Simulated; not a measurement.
**Re2S: one candidate structure**

Where does Re2S go from the start given, cubic Laves (C15) type (Fd-3m, No. 227)?

Computed with an electronic-structure code (DFT PBE, scalar-relativistic, plane waves, PAW, unless a step's input says otherwise).

### 1 Starting point

The structure is cubic, space group Fd-3m (No. 227). Conventional cell: a = 7.378 Å, b = 7.378 Å, c = 7.378 Å, α = 90.00°, β = 90.00°, γ = 90.00°. Around Re (site symmetry -3m) lie 6 Re at 2.61 Å and 6 S at 3.06 Å. Around S (site symmetry -43m) lie 12 Re at 3.06 Å.

Structure file:

```
CELL_PARAMETERS angstrom
0.00000 3.68879 3.68879
3.68879 0.00000 3.68879
3.68879 3.68879 0.00000
ATOMIC_POSITIONS crystal
Re 0.62500 0.62500 0.62500
Re 0.12500 0.62500 0.62500
Re 0.62500 0.62500 0.12500
Re 0.62500 0.12500 0.62500
S 0.00000 0.00000 0.00000
S 0.25000 0.25000 0.25000
```

### 2 Probe: one point at the start

input.yaml reads:

```yaml
crystal:
  lattice:
    - [0.0, 3.6887882543, 3.6887882543]
    - [3.6887882543, 0.0, 3.6887882543]
    - [3.6887882543, 3.6887882543, 0.0]
  atoms:
    - { symbol: Re, position: [0.625, 0.625, 0.625], spin: 1.0 }
    - { symbol: Re, position: [0.125, 0.625, 0.625], spin: 1.0 }
    - { symbol: Re, position: [0.625, 0.625, 0.125], spin: 1.0 }
    - { symbol: Re, position: [0.625, 0.125, 0.625], spin: 1.0 }
    - { symbol: S, position: [0.0, 0.0, 0.0] }
    - { symbol: S, position: [0.25, 0.25, 0.25] }
basis:
  ecutwfc: 420
kpoints:
  mp_grid: { grid: [4, 4, 4] }
hamiltonian:
  xc: pbe
scf:
  occupations: { method: gaussian, width: 0.1 }
  lower_state_search: "off"
output:
  forces: true
  stress: true
  eigenvalues: true
  populations: true
magnetization:
  spin_polarized: true
```

Launch:

```sh
$ dft run input.yaml --threads 1 --pin off --max-ram 2560MiB --backend cpu --events-out ev --progress --plain --runs-dir out
```

What it wrote, shortened:

```text
[...]
SCF converged after 15 iterations
Magnetization: -0.0000 μB (36.0000 up, 36.0000 down)
Absolute magnetization: 0.0000 μB (∫|ρ↑−ρ↓|, with the PAW one-centre terms)
Spin contamination: 0.0000 ħ² per cell (⟨S²⟩ above its minimum at these occupations)
Per-site moments (μB) at R_I (Å): [(1.5277474489536424e-7, 1.0759514654529367), (1.5277474471850884e-7, 1.0759514654529367), (1.527747446478771e-7, 1.0759514654529367), (1.527747448432931e-7, 1.0759514654529367), (-4.0767716517719013e-7, 1.2616649275913925), (-4.076771652729124e-7, [...]
Free energy (F): -45268.204438 eV
[...]
E sigma→0 (E₀):  -45268.192202 eV
Entropy (-TS):   -0.024471 eV (-4.079 meV/atom)
Fermi energy:    17.377825 eV
[...]
--- Forces (eV/Å), atoms counted from 1 ---
  atom   1  Re     0.00000000    -0.00000000    -0.00000000
  atom   2  Re     0.00000000    -0.00000000    -0.00000000
  atom   3  Re     0.00000000    -0.00000000     0.00000000
  atom   4  Re     0.00000000    -0.00000000    -0.00000000
  atom   5  S     -0.00000000     0.00000000    -0.00000000
  atom   6  S      0.00000000     0.00000000     0.00000000
[...]
--- Stress (GPa, compression-positive) ---
       -0.799689      -0.000000       0.000000
       -0.000000      -0.799689      -0.000000
        0.000000       0.000000      -0.799689
  P = ⅓ Tr σ = -0.7997 GPa (-7.997 kbar)
--- Band table (eV; the first three rows and the last of 16) ---
[...]
--- Löwdin populations: 6 sites ---
  site symbol       q [e]    m [muB]
     0     Re     14.7654     0.0000
     1     Re     14.7654     0.0000
     2     Re     14.7654     0.0000
     3     Re     14.7654     0.0000
     4      S      6.1510    -0.0000
     5      S      6.1510    -0.0000
  spilling = 0.008837 (of n_electrons = 72.000000)
```

Wall time 7 s (1 thread of Intel Xeon Platinum 8488C (Sapphire Rapids), shared host); peak memory 0.42 GiB.

Per atom:

```tsv
atom	Löwdin electrons
Re1	14.77
Re2	14.77
Re3	14.77
Re4	14.77
S5	6.15
S6	6.15
```

The Löwdin counts miss 0.64 of the 72 electrons, which the atomic orbitals do not span, so they are no charges.

Read-out: pressure -0.8 GPa, largest force 0.00 eV/Å, gap on this mesh none (metal). The gap decides the next run's mesh: 10×10×10 points.

### 3 Full relaxation

input.yaml reads:

```yaml
crystal:
  lattice:
    - [0.0, 3.6887882543, 3.6887882543]
    - [3.6887882543, 0.0, 3.6887882543]
    - [3.6887882543, 3.6887882543, 0.0]
  atoms:
    - { symbol: Re, position: [0.625, 0.625, 0.625] }
    - { symbol: Re, position: [0.125, 0.625, 0.625] }
    - { symbol: Re, position: [0.625, 0.625, 0.125] }
    - { symbol: Re, position: [0.625, 0.125, 0.625] }
    - { symbol: S, position: [0.0, 0.0, 0.0] }
    - { symbol: S, position: [0.25, 0.25, 0.25] }
basis:
  ecutwfc: 420
kpoints:
  mp_grid: { grid: [10, 10, 10] }
hamiltonian:
  xc: pbe
scf:
  occupations: { method: gaussian, width: 0.1 }
output:
  forces: true
  stress: true
  eigenvalues: true
relax:
  adjacent_minimum: "off"
  f_tol: 0.01
  max_steps: 80
  cell: { stress_tol: 0.05 }
```

Launch:

```sh
$ dft run input.yaml --threads 1 --pin off --max-ram 2560MiB --backend cpu --events-out ev --progress --plain --runs-dir out
```

What it wrote:

```text
Warning: RAYON_NUM_THREADS=1 ignored (pool sized by the plan → 1); use --threads N
Engine: dft, x86_64-unknown-linux-gnu
Pseudopotentials: kind: paw
Pseudopotential: Re, paw, valence charge 15, recommended cutoff 420 eV (normal), Re.paw
Pseudopotential: S, paw, valence charge 6, recommended cutoff 420 eV (normal), S.paw
Functional definition: PBE
  parameter kappa = 0.804
  parameter beta = 0.06672455060314922
  exchange = pbe_x(kappa = kappa, mu = beta*pi^2/3)
  correlation = pbe_c(beta = beta)
Crystal: 6 atoms, lattice volume = 100.388 Å³
Basis set: ecut = 420 eV, 1917 PW (Γ), exchange–correlation on 72×72×72 points (8 copies of the dense FFT grid, shifted against one another)
Bands: 44, of which v1, the nominal top of the filled ones, is band 36 counted from 1 (35 counted from 0)
Symmetry: 48 space group operations
Space group: Fd-3m (ITA 227), of the structure as read, at distance tolerance 4.6e-5 Å
k-points: 47 of 1000
Non-local potential: Re, projectors of the file, l = 0: 3, l = 1: 2, l = 2: 2, l = 3: 1
Non-local potential: S, projectors of the file, l = 0: 2, l = 1: 2, l = 2: 2
PAW form: soft (Blöchl's): semilocal exchange-correlation on the pseudo side does not see the compensation charge
PAW one-centre angular grid: Re, 590 points (default); XC on 64 Gauss nodes
PAW one-centre angular grid: S, 110 points (default); XC on 64 Gauss nodes
Initial density: superposition of atomic densities (neutral atoms: chi_scale 0, normalization atom), corrected by the library's trained network
Initial wavefunctions: pseudopotential atomic-orbital guess
Functional: x = pbe(κ = 0.804, μ = 0.2195149727645171), c = pbe(β = 0.06672455060314922)
SCF iter   1: F=—  HF=-45268.156926 eV  |F-HF|=—  |Δ(HF+E_count)|=         —  Δρ=8.02e-3  dr2=1.64e-1  ethr=1.77e-3  ⟨swp⟩=5.1  Hψ=7146  notcnv=0
preconditioner: auto → Kerker (q_TF=auto, 2.581 Å⁻¹)  [metal: Δε(μ)=0.004 eV  Ē_g=5.614 eV  σ=0.100 eV  W_gap=0.02  n_scr=26 (ndim 8)  ℏωp=23.4 eV  f_vac=0.000  D(μ)=6.17/eV (n_scr^D=58)]
SCF iter   2: F=—  HF=-45268.141313 eV  |F-HF|=—  |Δ(HF+E_count)|=   1.56e-2  Δρ=4.75e-3  dr2=6.33e-2  ethr=2.28e-4  ⟨swp⟩=1.0  Hψ=2444  notcnv=0
SCF iter   3: F=—  HF=-45268.130362 eV  |F-HF|=—  |Δ(HF+E_count)|=   1.10e-2  Δρ=6.37e-4  dr2=4.22e-4  ethr=8.79e-5  ⟨swp⟩=2.0  Hψ=2519  notcnv=0
SCF iter   4: F=—  HF=-45268.130256 eV  |F-HF|=—  |Δ(HF+E_count)|=   1.06e-4  Δρ=1.64e-4  dr2=4.08e-5  ethr=5.86e-7  ⟨swp⟩=2.4  Hψ=3233  notcnv=0
SCF iter   5: F=—  HF=-45268.130209 eV  |F-HF|=—  |Δ(HF+E_count)|=   4.67e-5  Δρ=3.99e-5  dr2=1.50e-6  ethr=5.67e-8  ⟨swp⟩=2.1  Hψ=2490  notcnv=0
SCF iter   6: F=-45268.130209 eV  HF=-45268.130209 eV  |F-HF|=6.77e-10  |Δ(HF+E_count)|=   3.34e-7  Δρ=8.84e-6  dr2=7.21e-8  ethr=1.39e-10  ⟨swp⟩=8.4  Hψ=7993  notcnv=0
SCF 1 converged in 6 iterations: F = -45268.130209 eV  dr2 = 7.21e-8
relax step   1: F+E_penalty+E_count = -45268.13020943 eV  Δ(F+E_penalty+E_count) = +0.000e0 eV  max|allowed force component| = 9.869e-17 eV/Å  Δτ_max = 0.0000 Å  P = -1.083 GPa  Ω = 100.388 Å³  (6 SCF iters, dr2 threshold 1.00e-7 eV, accepted)
Crystal: 6 atoms, lattice volume = 99.116 Å³
Initial density: handed on by an earlier stage of this run
Initial wavefunctions: those handed on with the density
iter 1 solved again at ethr=1.80e-5 eV; its pass at ethr=3.10e-3 eV (dr2=1.29e-2 eV) is discarded
SCF iter   1: F=—  HF=-45268.131603 eV  |F-HF|=—  |Δ(HF+E_count)|=         —  Δρ=1.94e-3  dr2=1.32e-2  ethr=1.80e-5  ⟨swp⟩=1.0  Hψ=9153  notcnv=0
preconditioner: auto → Kerker (q_TF=auto, 2.587 Å⁻¹)  [metal: Δε(μ)=0.005 eV  Ē_g=5.705 eV  σ=0.100 eV  W_gap=0.03  n_scr=26 (ndim 8)  ℏωp=23.6 eV  f_vac=0.000  D(μ)=6.29/eV (n_scr^D=58)]
SCF iter   2: F=—  HF=-45268.130302 eV  |F-HF|=—  |Δ(HF+E_count)|=   1.30e-3  Δρ=1.16e-3  dr2=5.02e-3  ethr=1.80e-5  ⟨swp⟩=1.0  Hψ=2069  notcnv=0
SCF iter   3: F=—  HF=-45268.129453 eV  |F-HF|=—  |Δ(HF+E_count)|=   8.49e-4  Δρ=1.63e-4  dr2=4.01e-5  ethr=6.97e-6  ⟨swp⟩=2.0  Hψ=2380  notcnv=0
SCF iter   4: F=—  HF=-45268.129409 eV  |F-HF|=—  |Δ(HF+E_count)|=   4.40e-5  Δρ=3.26e-5  dr2=9.23e-7  ethr=5.57e-8  ⟨swp⟩=2.0  Hψ=2981  notcnv=0
iter 5 did not close the SCF: its close was put off for the readings that it lacked (scf_convergence_deferred on its scf_iter line)
SCF iter   5: F=-45268.129409 eV  HF=-45268.129409 eV  |F-HF|=1.33e-8  |Δ(HF+E_count)|=   3.01e-8  Δρ=7.77e-6  dr2=4.99e-8  ethr=1.28e-9  ⟨swp⟩=2.1  Hψ=2591  notcnv=0
SCF iter   6: F=-45268.129409 eV  HF=-45268.129409 eV  |F-HF|=4.15e-10  |Δ(HF+E_count)|=   1.73e-8  Δρ=1.37e-6  dr2=1.48e-9  ethr=6.94e-11  ⟨swp⟩=1.6  Hψ=5285  notcnv=0
SCF 2 converged in 6 iterations: F = -45268.129409 eV  dr2 = 1.48e-9
relax step   2: F+E_penalty+E_count = -45268.12940924 eV  Δ(F+E_penalty+E_count) = +8.002e-4 eV  max|allowed force component| = 2.190e-16 eV/Å  Δτ_max = 0.0000 Å  P = +1.509 GPa  Ω = 99.116 Å³  energy of the carried Pulay correction = +7.700e-4 eV  (6 SCF iters, dr2 threshold 6.00e-7 eV, rejected (line search))
Crystal: 6 atoms, lattice volume = 99.852 Å³
iter 1 solved again at ethr=6.58e-6 eV; its pass at ethr=3.10e-3 eV (dr2=4.74e-3 eV) is discarded
SCF iter   1: F=—  HF=-45268.133165 eV  |F-HF|=—  |Δ(HF+E_count)|=         —  Δρ=1.14e-3  dr2=4.61e-3  ethr=6.58e-6  ⟨swp⟩=1.7  Hψ=8529  notcnv=0
preconditioner: auto → Kerker (q_TF=auto, 2.584 Å⁻¹)  [metal: Δε(μ)=0.008 eV  Ē_g=5.667 eV  σ=0.100 eV  W_gap=0.05  n_scr=26 (ndim 8)  ℏωp=23.5 eV  f_vac=0.000  D(μ)=6.42/eV (n_scr^D=58)]
SCF iter   2: F=—  HF=-45268.132717 eV  |F-HF|=—  |Δ(HF+E_count)|=   4.48e-4  Δρ=6.78e-4  dr2=1.73e-3  ethr=6.41e-6  ⟨swp⟩=1.0  Hψ=2069  notcnv=0
SCF iter   3: F=—  HF=-45268.132424 eV  |F-HF|=—  |Δ(HF+E_count)|=   2.93e-4  Δρ=9.42e-5  dr2=1.62e-5  ethr=2.41e-6  ⟨swp⟩=1.9  Hψ=2271  notcnv=0
SCF iter   4: F=—  HF=-45268.132376 eV  |F-HF|=—  |Δ(HF+E_count)|=   4.87e-5  Δρ=2.04e-5  dr2=3.71e-7  ethr=2.25e-8  ⟨swp⟩=2.1  Hψ=2963  notcnv=0
SCF iter   5: F=—  HF=-45268.132375 eV  |F-HF|=—  |Δ(HF+E_count)|=   7.68e-8  Δρ=4.52e-6  dr2=1.90e-8  ethr=5.15e-10  ⟨swp⟩=2.3  Hψ=2596  notcnv=0
SCF iter   6: F=—  HF=-45268.132375 eV  |F-HF|=—  |Δ(HF+E_count)|=   5.70e-9  Δρ=7.48e-7  dr2=4.01e-10  ethr=2.64e-11  ⟨swp⟩=2.0  Hψ=2811  notcnv=0
SCF iter   7: F=-45268.132375 eV  HF=-45268.132375 eV  |F-HF|=2.18e-11  |Δ(HF+E_count)|=  2.11e-10  Δρ=1.21e-7  dr2=1.06e-11  ethr=1.00e-12  ⟨swp⟩=4.0  Hψ=6587  notcnv=0
SCF 3 converged in 7 iterations: F = -45268.132375 eV  dr2 = 1.06e-11
relax step   3: F+E_penalty+E_count = -45268.13237544 eV  Δ(F+E_penalty+E_count) = -2.166e-3 eV  max|allowed force component| = 2.467e-16 eV/Å  Δτ_max = 0.0000 Å  P = -0.014 GPa  Ω = 99.852 Å³  energy of the carried Pulay correction = +3.230e-4 eV  (7 SCF iters, accepted)
Initial wavefunctions: pseudopotential atomic-orbital guess (no wavefunctions were taken with the density)
iter 1 solved again at ethr=5.43e-8 eV; its pass at ethr=3.10e-3 eV (dr2=3.91e-5 eV) is discarded
SCF iter   1: F=—  HF=-45268.132106 eV  |F-HF|=—  |Δ(HF+E_count)|=         —  Δρ=1.65e-5  dr2=3.82e-8  ethr=5.43e-8  ⟨swp⟩=3.3  Hψ=12827  notcnv=0
preconditioner: auto → Kerker (q_TF=auto, 2.584 Å⁻¹)  [metal: Δε(μ)=0.004 eV  Ē_g=5.667 eV  σ=0.100 eV  W_gap=0.02  n_scr=26 (ndim 8)  ℏωp=23.5 eV  f_vac=0.000  D(μ)=6.40/eV (n_scr^D=58)]
SCF iter   2: F=—  HF=-45268.132064 eV  |F-HF|=—  |Δ(HF+E_count)|=   4.26e-5  Δρ=8.44e-6  dr2=9.51e-9  ethr=5.31e-11  ⟨swp⟩=2.3  Hψ=3651  notcnv=0
SCF iter   3: F=—  HF=-45268.132064 eV  |F-HF|=—  |Δ(HF+E_count)|=   1.91e-9  Δρ=6.01e-7  dr2=9.96e-11  ethr=1.32e-11  ⟨swp⟩=2.8  Hψ=3522  notcnv=0
iter 4 did not close the SCF: its close was put off for the readings that it lacked (scf_convergence_deferred on its scf_iter line)
SCF iter   4: F=-45268.132064 eV  HF=-45268.132064 eV  |F-HF|=2.91e-11  |Δ(HF+E_count)|=    0.00e0  Δρ=1.79e-7  dr2=9.34e-12  ethr=1.00e-12  ⟨swp⟩=1.0  Hψ=2068  notcnv=0
iter 5 did not close the SCF: its close was put off for the readings that it lacked (scf_convergence_deferred on its scf_iter line)
SCF iter   5: F=-45268.132064 eV  HF=-45268.132064 eV  |F-HF|=7.28e-12  |Δ(HF+E_count)|=  1.46e-11  Δρ=2.22e-8  dr2=2.91e-13  ethr=1.00e-12  ⟨swp⟩=1.0  Hψ=2068  notcnv=0
iter 6 did not close the SCF: its close was put off for the readings that it lacked (scf_convergence_deferred on its scf_iter line)
SCF iter   6: F=-45268.132064 eV  HF=-45268.132064 eV  |F-HF|=2.18e-11  |Δ(HF+E_count)|=  1.46e-11  Δρ=3.36e-9  dr2=1.06e-14  ethr=1.00e-12  ⟨swp⟩=1.0  Hψ=2068  notcnv=0
iter 7 did not close the SCF: its close was put off for the readings that it lacked (scf_convergence_deferred on its scf_iter line)
SCF iter   7: F=-45268.132064 eV  HF=-45268.132064 eV  |F-HF|=7.28e-12  |Δ(HF+E_count)|=  7.28e-12  Δρ=8.88e-10  dr2=1.04e-15  ethr=1.00e-12  ⟨swp⟩=1.0  Hψ=2068  notcnv=0
SCF iter   8: F=-45268.132064 eV  HF=-45268.132064 eV  |F-HF|=7.28e-12  |Δ(HF+E_count)|=  7.28e-12  Δρ=1.49e-10  dr2=1.84e-17  ethr=1.00e-12  ⟨swp⟩=1.0  Hψ=4324  notcnv=0
SCF 4 converged in 8 iterations: F = -45268.132064 eV  dr2 = 1.84e-17
relax step   4: F+E_penalty+E_count = -45268.13206384 eV  Δ(F+E_penalty+E_count) = +3.116e-4 eV  max|allowed force component| = 2.467e-16 eV/Å  Δτ_max = 0.0000 Å  P = -0.014 GPa  Ω = 99.852 Å³  stress off target by 1.36e-2 GPa  SCF on the basis re-selected at this cell (its energy is not comparable with the rows above)  (8 SCF iters)
basis re-selected at this cell: Δ(F+E_penalty+E_count) = +3.116e-4 eV, ΔP = +0.000 GPa vs the last step (what re-selecting the basis moved, of the pressure what is left beyond the Pulay correction that the steps carried, after the strain that the cell walked since its last selection, with what the two solves' SCF thresholds leave and, on support functions, any second-order correction that the steps lacked; it is no measure of the basis error at this ecutwfc). This SCF's stress stands 1.36e-2 GPa from its target on what of the cell is left free (relax.cell.stress_tol is 5.00e-2 GPa) and its largest allowed force component is 2.47e-16 eV/Å (relax.f_tol is 1.00e-2 eV/Å): within both
SCF converged after 8 iterations
Free energy (F): -45268.132064 eV
Harris-Foulkes:  -45268.132064 eV  (|F-HF|=7.28e-12)
Internal energy: -45268.100060 eV  (E = F + TS)
E sigma→0 (E₀):  -45268.116062 eV
Entropy (-TS):   -0.032004 eV (-5.334 meV/atom)
Fermi energy:    17.499123 eV
--- Per-component energies (eV) ---
  E_band       = -587.857941
  E_kinetic    = 2365.135426
  E_local      = -5013.139094  (includes V_loc(G=0)·N_el)
  E_nonlocal   = 263.255146
  E_hartree    = 1881.415738
  E_xc         = -1801.231031
  E_vxc        = -1379.927035  (∫ρ·V_xc dr)
  E_paw        = -35838.621190  (= ΣΔE_a)
  E_vpaw       = -586.013555  (= ΣTr[D̂ρ^β])
  E_aug_tail   = -0.000305  (compensation charges beyond the density's cutoff)
  E_ewald      = -7124.914750
  E_smearing   = -0.032004  (= −TS)
  E_closure    = -0.000000  (closes the sum)
  Σ components = -45268.132064   (vs F -45268.132064, Δ=0.00e0)
--- Forces (eV/Å), atoms counted from 1 ---
  atom   1  Re     0.00000000    -0.00000000    -0.00000000
  atom   2  Re     0.00000000     0.00000000     0.00000000
  atom   3  Re     0.00000000    -0.00000000     0.00000000
  atom   4  Re     0.00000000    -0.00000000    -0.00000000
  atom   5  S     -0.00000000    -0.00000000    -0.00000000
  atom   6  S      0.00000000     0.00000000     0.00000000
  max |Σ_I F_I| component: 7.40e-17 eV/Å
--- Stress (GPa, compression-positive) ---
       -0.013642       0.000000       0.000000
        0.000000      -0.013642       0.000000
        0.000000      -0.000000      -0.013642
  P = ⅓ Tr σ = -0.0136 GPa (-0.136 kbar)
--- Band table (eV; the first three rows and the last of 47) ---
  k-point 0: bands = ["-63.0082", "-62.8510", "-62.8510", "-62.8510", "-26.0204", "-25.2514", "-25.2514", "-25.2514", "-25.0175", "-25.0175", "-24.4355", "-24.4355", "-24.4355", "-24.2483", "-24.2483", "-24.2483", "2.4991", "4.8434", "8.7393", "10.7587", "10.7587", "10.7587", "11.8119", "11.8119", "11.8119", "13.3849", "13.3849", "13.7868", "13.7868", "13.7868", "14.7590", "17.9104", "17.9104", "17.9104", "18.3493", "18.3493", "18.3493", "18.3725", "18.3725", "18.3725", "18.6465", "18.6465", "20.1058", "20.2847"]
  k-point 1: bands = ["-63.0054", "-62.8539", "-62.8510", "-62.8510", "-25.9955", "-25.2449", "-25.2399", "-25.2399", "-25.0119", "-25.0119", "-24.4494", "-24.4494", "-24.4356", "-24.2859", "-24.2536", "-24.2536", "2.5517", "4.7770", "8.8337", "10.8190", "10.8190", "10.9262", "11.7238", "11.8655", "11.8655", "13.3775", "13.3775", "13.3808", "13.8454", "13.8454", "15.3367", "17.6578", "17.6578", "17.8330", "18.1683", "18.1951", "18.1951", "18.3496", "18.3496", "18.3551", "18.6628", "18.6628", "19.8559", "20.5135"]
  k-point 2: bands = ["-62.9974", "-62.8621", "-62.8510", "-62.8510", "-25.9270", "-25.2220", "-25.2104", "-25.2104", "-24.9915", "-24.9915", "-24.4929", "-24.4929", "-24.4355", "-24.3930", "-24.2650", "-24.2650", "2.7002", "4.6035", "9.0659", "10.9907", "10.9907", "11.2724", "11.5490", "11.9994", "11.9994", "13.1525", "13.3384", "13.3384", "14.0567", "14.0567", "16.0402", "16.9526", "16.9526", "17.5118", "17.6478", "18.0391", "18.0391", "18.3101", "18.3596", "18.3596", "18.7886", "18.7886", "19.4210", "20.0458"]
  k-point 46: bands = ["-62.9300", "-62.9300", "-62.8510", "-62.8510", "-25.3886", "-25.3886", "-25.0250", "-25.0250", "-24.8230", "-24.8230", "-24.8023", "-24.8023", "-24.5757", "-24.5757", "-24.3844", "-24.3844", "3.6895", "3.6895", "10.2391", "10.2391", "12.0785", "12.0785", "12.4079", "12.4079", "13.2518", "13.2518", "13.6393", "13.6393", "14.8021", "14.8021", "15.5389", "15.5389", "16.0465", "16.0465", "16.3852", "16.3852", "17.1309", "17.1309", "17.9349", "17.9349", "18.7349", "18.7349", "19.1114", "19.1114"]
--- Relaxed structure (3 steps of the walk, 2 accepted, 1 SCFs on fresh bases) ---
  F+E_penalty+E_count = -45268.13206384 eV   max|allowed force component| = 2.467e-16 eV/Å   (the final SCF, on the basis selected at the relaxed cell)
  cell:  # Å, volume = 99.8522 Å³
    - [0.0, 3.6822158402144676, 3.6822158402144676]
    - [3.6822158402144676, 2.0381488131582358e-34, 3.6822158402144676]
    - [3.6822158402144676, 3.6822158402144676, 2.1655331139806256e-34]
  atoms:
    - { symbol: Re, position: [0.625, 0.625, 0.625] }
    - { symbol: Re, position: [0.125, 0.625, 0.625] }
    - { symbol: Re, position: [0.625, 0.625, 0.125] }
    - { symbol: Re, position: [0.625, 0.125, 0.625] }
    - { symbol: S, position: [-3.384241421605179e-36, 7.40857822320384e-35, -1.1605349171310326e-34] }
    - { symbol: S, position: [0.25, 0.25, 0.25] }
```

Wall time 34 s (1 thread of Intel Xeon Platinum 8488C (Sapphire Rapids), shared host); peak memory 0.5 GiB.

Relaxation path:

| step | energy from step 1 (eV/cell) | largest force component (eV/Å) | pressure (GPa) | volume (Å³) |
| --- | --- | --- | --- | --- |
| 1 | 0.0000 | 0.0000 | -1.08 | 100.39 |
| 2 | 0.0008 | 0.0000 | 1.51 | 99.12 |
| 3 | -0.0022 | 0.0000 | -0.01 | 99.85 |
| 4 | -0.0019 | 0.0000 | -0.01 | 99.85 |

Step 1 is the start. Step 4 repeats the geometry before it on a plane-wave basis chosen anew for that cell, so its energy need not be comparable with the rows above. Step 2 was tried and not accepted.

Lengths and angles in the start's conventional setting:

|  | before | after | change |
| --- | --- | --- | --- |
| a (Å) | 7.378 | 7.364 | -0.2 % |
| b (Å) | 7.378 | 7.364 | -0.2 % |
| c (Å) | 7.378 | 7.364 | -0.2 % |
| volume (Å³/atom) | 16.73 | 16.64 | -0.5 % |
| shortest distance (Å) | 2.608 | 2.604 | -0.2 % |
| space group (0.01 Å) | Fd-3m | Fd-3m | same |

The run keeps the 48 symmetry operations of the start, so it could not have lowered the symmetry.

(Part 1 of 2 ends here.)
